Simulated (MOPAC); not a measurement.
# A workflow on CH4GaO (SMILES [CH3][Ga][OH]), part 2 of 2

MOPAC 23.2.5. Earlier steps stand in the parts before.

**6. Base: vibrational wavenumbers at PM6-DH2 (run 5)**

Input file calc.mop:

```
FORCE PM6-DH2 AUX(PRECISION=6) T=10M THREADS=1
CH4GaO charge 0

C -0.577071 1 0.425396 1 -0.444742 1
Ga 1.005909 1 -0.580296 1 -0.529206 1
O 2.133781 1 -1.108316 1 0.774195 1
H -1.388780 1 0.310197 1 -1.145103 1
H 0.780130 1 0.759564 1 -1.443776 1
H -0.734011 1 1.180034 1 0.313396 1
H 1.794214 1 -1.603892 1 1.524345 1
```

Command:

```console
$ mopac calc.mop
```

calc.out, shortened:

```text
MOPAC v23.2.5
PM6-DH2 CALCULATION RESULTS
[...]
           Empirical Formula: C H4 O Ga  =     7 atoms
      MOLECULAR POINT GROUP   :   C1
[...]
          *                 WARNING                   *
          *                                           *
[...]
          *              END OF WARNING               *
          *                                           *
[...]
 DIPOLE           X         Y         Z       TOTAL
 POINT-CHG.    -2.251    -1.438    -0.139     2.675
 HYBRID        -0.338     0.750     0.328     0.885
 SUM           -2.588    -0.689     0.189     2.685
          GRADIENT NORM =   0.08993
[...]
         ENERGY IS NOT MEANINGFULL. ZERO POINT ENERGY PRINTED
[...]
 FREQUENCY         -2096.32         Ga2 -- H 5         -99.9% (-92.4%)     15.5%
[...]
 FREQUENCY           111.11         C 1 -- Ga2         +30.5% (322.1%)      1.5%
[...]
 FREQUENCY          1870.08         Ga2 -- H 5         +99.7% ( 98.8%)     92.4%
[...]
 FREQUENCY          2454.37         O 3 -- H 7         +99.5% ( 99.9%)     97.8%
[...]
 FREQUENCY          2700.96         C 1 -- H 6         +66.0% ( 83.4%)     98.9%
[...]
 FREQUENCY          2737.25         C 1 -- H 4         +67.8% ( 80.9%)     98.6%
[...]
           FORCE CONSTANT IN CARTESIAN COORDINATES (Millidynes/A)
    ATOM   CHEMICAL       X               Y               Z
   NUMBER   SYMBOL  FORCE CONSTANT  FORCE CONSTANT  FORCE CONSTANT
      1       C        5.327971        4.115108        1.221772
      2      Ga        5.156296        3.415128       -0.107343
      3       O        1.801626        3.860029        1.613293
      4       H        1.665585        2.357023        0.966711
      5       H       -2.108704        0.714130        1.262025
      6       H        1.545734        2.373412        1.005722
      7       H        0.254015        2.049500        1.550349
[...]
 * JOB ENDED NORMALLY *
[...]
```

Wall time 0.16 s (1 thread of Intel Xeon 6975P-C (Granite Rapids), shared host).

**7. Base: a reaction path at PM6-DH2 (path step 0.1 angstrom) (run 6)**

Input file job.mop:

```
PM6-DH2 IRC=1* UHF X-PRIORITY=0.1 CYCLES=60 AUX(PRECISION=6) T=10M THREADS=1
CH4GaO

C -0.577071 1 0.425396 1 -0.444742 1
Ga 1.005909 1 -0.580296 1 -0.529206 1
O 2.133781 1 -1.108316 1 0.774195 1
H -1.388780 1 0.310197 1 -1.145103 1
H 0.780130 1 0.759564 1 -1.443776 1
H -0.734011 1 1.180034 1 0.313396 1
H 1.794214 1 -1.603892 1 1.524345 1
```

Command:

```console
$ mopac job.mop
```

job.out, shortened:

```text
MOPAC v23.2.5
PM6-DH2 CALCULATION RESULTS
[...]
          CARTESIAN COORDINATES
    NO.       ATOM           X           Y           Z
     1         C         -0.5771      0.4254     -0.4447
     2        Ga          1.0059     -0.5803     -0.5292
     3         O          2.1338     -1.1083      0.7742
     4         H         -1.3888      0.3102     -1.1451
     5         H          0.7801      0.7596     -1.4438
     6         H         -0.7340      1.1800      0.3134
     7         H          1.7942     -1.6039      1.5243
           Empirical Formula: C H4 O Ga  =     7 atoms
      MOLECULAR POINT GROUP   :   C1
[...]
          *                 WARNING                   *
          *                                           *
[...]
          *              END OF WARNING               *
          *                                           *
[...]
 DIPOLE           X         Y         Z       TOTAL
 POINT-CHG.    -2.251    -1.439    -0.139     2.675
 HYBRID        -0.338     0.750     0.328     0.885
 SUM           -2.589    -0.689     0.189     2.686
          GRADIENT NORM =   0.10768
[...]
     POINT   POTENTIAL  +  ENERGY LOST   =   TOTAL      ERROR    REF%   MOVEMENT
       1      40.88425      0.00000         40.88425   0.00000     1   %  0.0000
[...]
     POINT   POTENTIAL  +  ENERGY LOST   =   TOTAL      ERROR    REF%   MOVEMENT
       1      40.88424      0.00000         40.88424   0.00000     1   %  0.0000
[...]
 * JOB ENDED NORMALLY *
[...]
```

Run time: 2.6 s. Hardware: 1 thread of Intel Xeon 6975P-C (Granite Rapids), shared host.

Step by step:

```
step  energy from the first frame kept (eV)
   0                                 0.0000
   5                                 0.0018
  10                                 0.0059
  15                                 0.0239
  20                                 0.0613
  25                                 0.1176
  30                                 0.2061
  35                                 0.3522
  40                                 0.6170
  45                                 1.1121
  50                                 1.9518
  55                                 2.4409
  60                                 1.3467
  65                                 0.4862
  70                                 0.0060
  75                                -0.2503
  80                                -0.3469
  85                                -0.4058
  90                                -0.4823
  95                                -0.5374
 100                                -0.5550
 103                                -0.5582
```

**8. Summary of results**

The summary covers parts 1 to 2.

```
                                  quantity                   value
             run 1, PM6-DH2: dipole moment                  1.06 D
run 1, PM6-DH2: HOMO energy (over α and β)                -8.93 eV
run 1, PM6-DH2: LUMO energy (over α and β)                -1.27 eV
         run 1, PM6-DH2: heat of formation          -29.7 kcal/mol
                      run 1, PM6-DH2: ⟨S²⟩                   0.762
                base, run 2: dipole moment                  2.09 D
   base, run 2: HOMO energy (over α and β)               -10.31 eV
   base, run 2: LUMO energy (over α and β)                -0.04 eV
            base, run 2: heat of formation          -16.9 kcal/mol
                         base, run 2: ⟨S²⟩                   0.755
             run 3, PM6-DH2: dipole moment                  2.38 D
run 3, PM6-DH2: HOMO energy (over α and β)                -8.92 eV
run 3, PM6-DH2: LUMO energy (over α and β)                -0.90 eV
         run 3, PM6-DH2: heat of formation           40.5 kcal/mol
                      run 3, PM6-DH2: ⟨S²⟩                   0.821
                base, run 4: dipole moment                  2.68 D
   base, run 4: HOMO energy (over α and β)                -8.84 eV
   base, run 4: LUMO energy (over α and β)                -1.03 eV
            base, run 4: heat of formation           40.9 kcal/mol
                         base, run 4: ⟨S²⟩                   0.830
            base, run 5: heat of formation           40.9 kcal/mol
   base, run 5: lowest harmonic wavenumber  2096i cm⁻¹ (imaginary)
  base, run 5: highest harmonic wavenumber               2737 cm⁻¹
            base, run 6: heat of formation           40.9 kcal/mol
```

What this shows: The optimisation (run 1, PM6-DH2) took 33 steps and changed the energy by -0.370 eV. The optimisation (base, run 2) took 50 steps and changed the energy by -4.976 eV. 1 mode is imaginary (lowest 2096i cm⁻¹): a first-order saddle point.
